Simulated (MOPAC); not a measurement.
# CH4GaS (SMILES [CH3][Ga][SH]) at PM6-D3H4

What is the vertical ionisation energy of CH4GaS at PM6-D3H4? 

The calculation is run with MOPAC 23.2.5.

20 further runs of the same task are left out: 20 set aside as unsound or not needed.

## (1) Starting point

CH4GaS has 7 atoms, charge 0, and is taken as a doublet. SMILES: `[CH3][Ga][SH]`. The shape was relaxed beforehand at PM6-D3H4. This is one conformer, not always the lowest.

Bond lengths: C1–Ga2 1.961 Å, Ga2–S3 2.238 Å, C1–H4 1.117 Å, C1–H5 1.117 Å, C1–H6 1.115 Å, S3–H7 1.355 Å. Angles: C1–Ga2–S3 126.0°, Ga2–C1–H4 109.1°, Ga2–C1–H5 109.1°, Ga2–C1–H6 111.0°, Ga2–S3–H7 103.5°, H4–C1–H5 109.6°, H4–C1–H6 109.0°, H5–C1–H6 109.0°.

## (2) Vibrational wavenumbers at PM6-D3H4

calc.mop reads:

```
PM6-D3H4 THERMO(298,398,100) FORCE DOUBLET UHF AUX(PRECISION=9) THREADS=1
CH4GaS, PM6-D3H4
[CH3][Ga][SH]
C -0.827830 1 0.717384 1 -0.315456 1
Ga 0.098731 1 -0.025109 1 1.245655 1
S 1.758993 1 -1.525431 1 1.200642 1
H -1.261979 1 -0.119634 1 -0.914588 1
H -0.095271 1 1.285293 1 -0.939272 1
H -1.648782 1 1.405163 1 -0.003854 1
H 1.942650 1 -1.752896 1 -0.122926 1
```

The run is started by

```console
$ mopac calc.mop
```

calc.out:

```text
MOPAC v23.2.5
PM6-D3H4 CALCULATION RESULTS
[...]
           Empirical Formula: C H4 Ga S  =     7 atoms
      MOLECULAR POINT GROUP   :   Cs
[...]
 DIPOLE           X         Y         Z       TOTAL
 POINT-CHG.    -2.449    -0.737     0.014     2.557
 HYBRID        -0.194     0.382    -0.002     0.428
 SUM           -2.643    -0.356     0.012     2.667
          GRADIENT NORM =   0.07335
[...]
         ENERGY IS NOT MEANINGFULL. ZERO POINT ENERGY PRINTED
[...]
 FREQUENCY          -136.92         C 1 -- H 6         +34.7% (-99.9%)      0.2%
[...]
 FREQUENCY           128.03         C 1 -- Ga2         +28.1% (425.5%)      1.7%
[...]
 FREQUENCY          2656.64         C 1 -- H 6         +63.6% ( 82.7%)     99.1%
[...]
 FREQUENCY          2664.69         C 1 -- H 4         +49.3% ( 72.7%)     97.2%
[...]
 FREQUENCY          2669.20         S 3 -- H 7         +99.6% ( 99.9%)    100.0%
[...]
 FREQUENCY          2833.06         C 1 -- H 6         +35.0% ( 55.6%)     98.3%
[...]
   TEMP. (K)   PARTITION FUNCTION   H.O.F.    ENTHALPY  HEAT CAPACITY ENTROPY
                                   KCAL/MOL   CAL/MOLE    CAL/K/MOL  CAL/K/MOL
 298.00  VIB.     0.1006D+02                  1662.8559    10.5420    10.1670
         ROT.     0.7654D+05                   888.2803     2.9808    25.3281
         INT.     0.7698D+06                  2551.1362    13.5228    35.4951
         TRA.     0.1237D+28                  1480.4672     4.9680    40.2050
         TOT.                       20.014    4031.6034    18.4908    75.7001
 298.00  VIB.     0.1006D+02                  1662.8559    10.5420    10.1670
         ROT.     0.7654D+05                   888.2803     2.9808    25.3281
[...]
           FORCE CONSTANT IN CARTESIAN COORDINATES (Millidynes/A)
    ATOM   CHEMICAL       X               Y               Z
   NUMBER   SYMBOL  FORCE CONSTANT  FORCE CONSTANT  FORCE CONSTANT
      1       C        4.691546        5.577351        5.443074
      2      Ga        4.150454        2.198932        0.202418
      3       S        2.951315        3.919514        0.036450
      4       H        0.971903        1.446479        2.895288
      5       H        0.970084        1.441489        2.902096
      6       H        1.022687        3.691330        0.595746
      7       H        1.824304        2.543709        0.016705
[...]
 * JOB ENDED NORMALLY *
[...]
```

It took 0.1 s on 1 thread of Intel Xeon 6975P-C (Granite Rapids), shared host.

## (3) The singlet cation: the energy at PM6-D3H4

ch4gas.mop reads:

```
1SCF DISP CHARGE=1 PM6-D3H4 AUX(PRECISION=6) T=10M THREADS=1
CH4GaS energy

C     -0.827830 1     0.717384 1    -0.315456 1
Ga     0.098731 1    -0.025109 1     1.245655 1
S      1.758993 1    -1.525431 1     1.200642 1
H     -1.261979 1    -0.119634 1    -0.914588 1
H     -0.095271 1     1.285293 1    -0.939272 1
H     -1.648782 1     1.405163 1    -0.003854 1
H      1.942650 1    -1.752896 1    -0.122926 1
```

The run is started by

```console
$ mopac ch4gas.mop
```

ch4gas.out:

```text
MOPAC v23.2.5
PM6-D3H4 CALCULATION RESULTS

 *  PM6-D3H4   - CORRECT DISPERSION AND HYDROGEN BOND TERMS USING THE D3H4 METHOD
 *
 *
 *
 *                 CHARGE ON SYSTEM = +1
 *
 *
 *
 *  1SCF       - DO 1 SCF AND THEN STOP
 *  THREADS=1  - MULTI-THREADING NOT USED
 *  AUX        - OUTPUT AUXILIARY INFORMATION
 *  DISP       - PRINT DISPERSION AND HYDROGEN BOND ENERGIES
1SCF DISP CHARGE=1 PM6-D3H4 AUX(PRECISION=6) T=10M THREADS=1
 CH4GaS energy

   ATOM   CHEMICAL          X               Y               Z
  NUMBER   SYMBOL      (ANGSTROMS)     (ANGSTROMS)     (ANGSTROMS)

     1       C         -0.82783000  *   0.71738400  *  -0.31545600  *
     2      Ga          0.09873100  *  -0.02510900  *   1.24565500  *
     3       S          1.75899300  *  -1.52543100  *   1.20064200  *
     4       H         -1.26197900  *  -0.11963400  *  -0.91458800  *
     5       H         -0.09527100  *   1.28529300  *  -0.93927200  *
     6       H         -1.64878200  *   1.40516300  *  -0.00385400  *
     7       H          1.94265000  *  -1.75289600  *  -0.12292600  *

          CARTESIAN COORDINATES

    NO.       ATOM           X           Y           Z

     1         C         -0.8278      0.7174     -0.3155
     2        Ga          0.0987     -0.0251      1.2457
     3         S          1.7590     -1.5254      1.2006
     4         H         -1.2620     -0.1196     -0.9146
     5         H         -0.0953      1.2853     -0.9393
     6         H         -1.6488      1.4052     -0.0039
     7         H          1.9426     -1.7529     -0.1229

           Empirical Formula: C H4 Ga S  =     7 atoms

      MOLECULAR POINT GROUP   :   Cs

      RHF CALCULATION, NO. OF DOUBLY OCCUPIED LEVELS = 8

 -------------------------------------------------------------------------------
 1SCF DISP CHARGE=1 PM6-D3H4 AUX(PRECISION=6) T=10M THREADS=1
 CH4GaS energy

     1SCF WAS SPECIFIED, SO BFGS WAS NOT USED
     SCF FIELD WAS ACHIEVED

                              PM6-D3H4 CALCULATION

          FINAL HEAT OF FORMATION =        213.46574 KCAL/MOL =     893.14065 KJ/MOL

          TOTAL ENERGY            =      -9275.29097 KCAL/MOL = ELECTRONIC ENERGY + CORE-CORE REPULSION
          ENERGY OF ATOMS         =       9484.39645 KCAL/MOL
                              SUM =        209.10548 KCAL/MOL
          DISPERSION ENERGY       =         -0.29305 KCAL/MOL
          H - H CORRECTION ENERGY =          4.65331 KCAL/MOL
                              SUM =        213.46574 KCAL/MOL = FINAL HEAT OF FORMATION

          TOTAL ENERGY            =       -402.21468 EV
          ELECTRONIC ENERGY       =      -1010.28536 EV
          CORE-CORE REPULSION     =        608.07068 EV
          COSMO AREA              =        113.86 SQUARE ANGSTROMS
          COSMO VOLUME            =         99.86 CUBIC ANGSTROMS

          IONIZATION POTENTIAL    =         14.724764 EV
          HOMO LUMO ENERGIES (EV) =        -14.725 -8.021
          NO. OF FILLED LEVELS    =          8
          MOLECULAR WEIGHT        =        117.8376         POINT GROUP:  Cs

          MOLECULAR DIMENSIONS (Angstroms)

            Atom       Atom       Distance
            H     7    H     6     4.78392
            S     3    H     5     2.39048
           Ga     2    H     4     1.70996

          SCF CALCULATIONS        =          1

          WALL-CLOCK TIME         =      0.008 SECONDS
          COMPUTATION TIME        =      0.007 SECONDS

   ATOM   CHEMICAL          X               Y               Z
  NUMBER   SYMBOL      (ANGSTROMS)     (ANGSTROMS)     (ANGSTROMS)

     1       C         -0.82783000  *   0.71738400  *  -0.31545600  *
     2      Ga          0.09873100  *  -0.02510900  *   1.24565500  *
     3       S          1.75899300  *  -1.52543100  *   1.20064200  *
     4       H         -1.26197900  *  -0.11963400  *  -0.91458800  *
     5       H         -0.09527100  *   1.28529300  *  -0.93927200  *
     6       H         -1.64878200  *   1.40516300  *  -0.00385400  *
     7       H          1.94265000  *  -1.75289600  *  -0.12292600  *

                             CARTESIAN COORDINATES

   1    C       -0.827830000     0.717384000    -0.315456000
   2   Ga        0.098731000    -0.025109000     1.245655000
   3    S        1.758993000    -1.525431000     1.200642000
   4    H       -1.261979000    -0.119634000    -0.914588000
   5    H       -0.095271000     1.285293000    -0.939272000
   6    H       -1.648782000     1.405163000    -0.003854000
   7    H        1.942650000    -1.752896000    -0.122926000

           Empirical Formula: C H4 Ga S  =     7 atoms

      MOLECULAR POINT GROUP   :   Cs

                  EIGENVALUES
 -33.44638 -29.97621 -21.46702 -19.28294 -19.17940 -18.45328 -15.51452 -14.72476
  -8.02054  -5.86210  -5.01490  -4.61980  -3.75431  -3.68470  -3.44378  -3.37927
  -2.66737  -1.65472   0.25823   0.30966   1.08495

              NET ATOMIC CHARGES AND DIPOLE CONTRIBUTIONS

  ATOM NO.   TYPE          CHARGE      No. of ELECS.   s-Pop       p-Pop       d-Pop
    1          C          -0.505539        4.5055     1.11898     3.38656
    2         Ga           0.620891        2.3791     1.40049     0.97862
    3          S          -0.008899        6.0089     1.92665     3.93808     0.14418
    4          H           0.227948        0.7721     0.77205
    5          H           0.227550        0.7724     0.77245
    6          H           0.219687        0.7803     0.78031
    7          H           0.218361        0.7816     0.78164
 DIPOLE           X         Y         Z       TOTAL
 POINT-CHG.    -1.089     0.846    -2.605     2.948
 HYBRID         0.169    -0.091     1.175     1.191
 SUM           -0.920     0.755    -1.430     1.861

          ATOMIC ORBITAL ELECTRON POPULATIONS

     Atom    s        px        py        pz      x^2-y^2     xz        z^2       yz        xy
    1  C   1.11898   1.18621   1.19774   1.00261
    2 Ga   1.40049   0.42088   0.35582   0.20191
    3  S   1.92665   1.33763   1.41764   1.18280   0.03454   0.00178   0.07765   0.00431   0.02589
    4  H   0.77205
    5  H   0.77245
    6  H   0.78031
    7  H   0.78164

 *                    *
 * JOB ENDED NORMALLY *
 *                    *

 TOTAL JOB TIME:             0.02 SECONDS

 == MOPAC DONE ==
```

Wall time 0.04 s (1 thread of Intel Xeon 6975P-C (Granite Rapids), shared host).

## (4) Outcome

At PM6-D3H4:

```
                                          quantity                  value
                run 2, PM6-D3H4: heat of formation          20.0 kcal/mol
       run 2, PM6-D3H4: lowest harmonic wavenumber  137i cm⁻¹ (imaginary)
      run 2, PM6-D3H4: highest harmonic wavenumber              2833 cm⁻¹
                      singlet cation: total energy           -14.78112 Eh
                       singlet cation: HOMO energy              -14.72 eV
                       singlet cation: LUMO energy               -8.02 eV
                     singlet cation: HOMO–LUMO gap                6.70 eV
                 singlet cation: dispersion energy           -1.23 kJ/mol
                 singlet cation: heat of formation         213.5 kcal/mol
vertical ionisation energy (to the singlet cation)               8.389 eV
```

In words: Removing an electron at fixed nuclei costs 8.39 eV (193 kcal/mol). Only the singlet of the ionised species was computed; a triplet could lie lower. 1 mode is imaginary (lowest 137i cm⁻¹): a first-order saddle point.
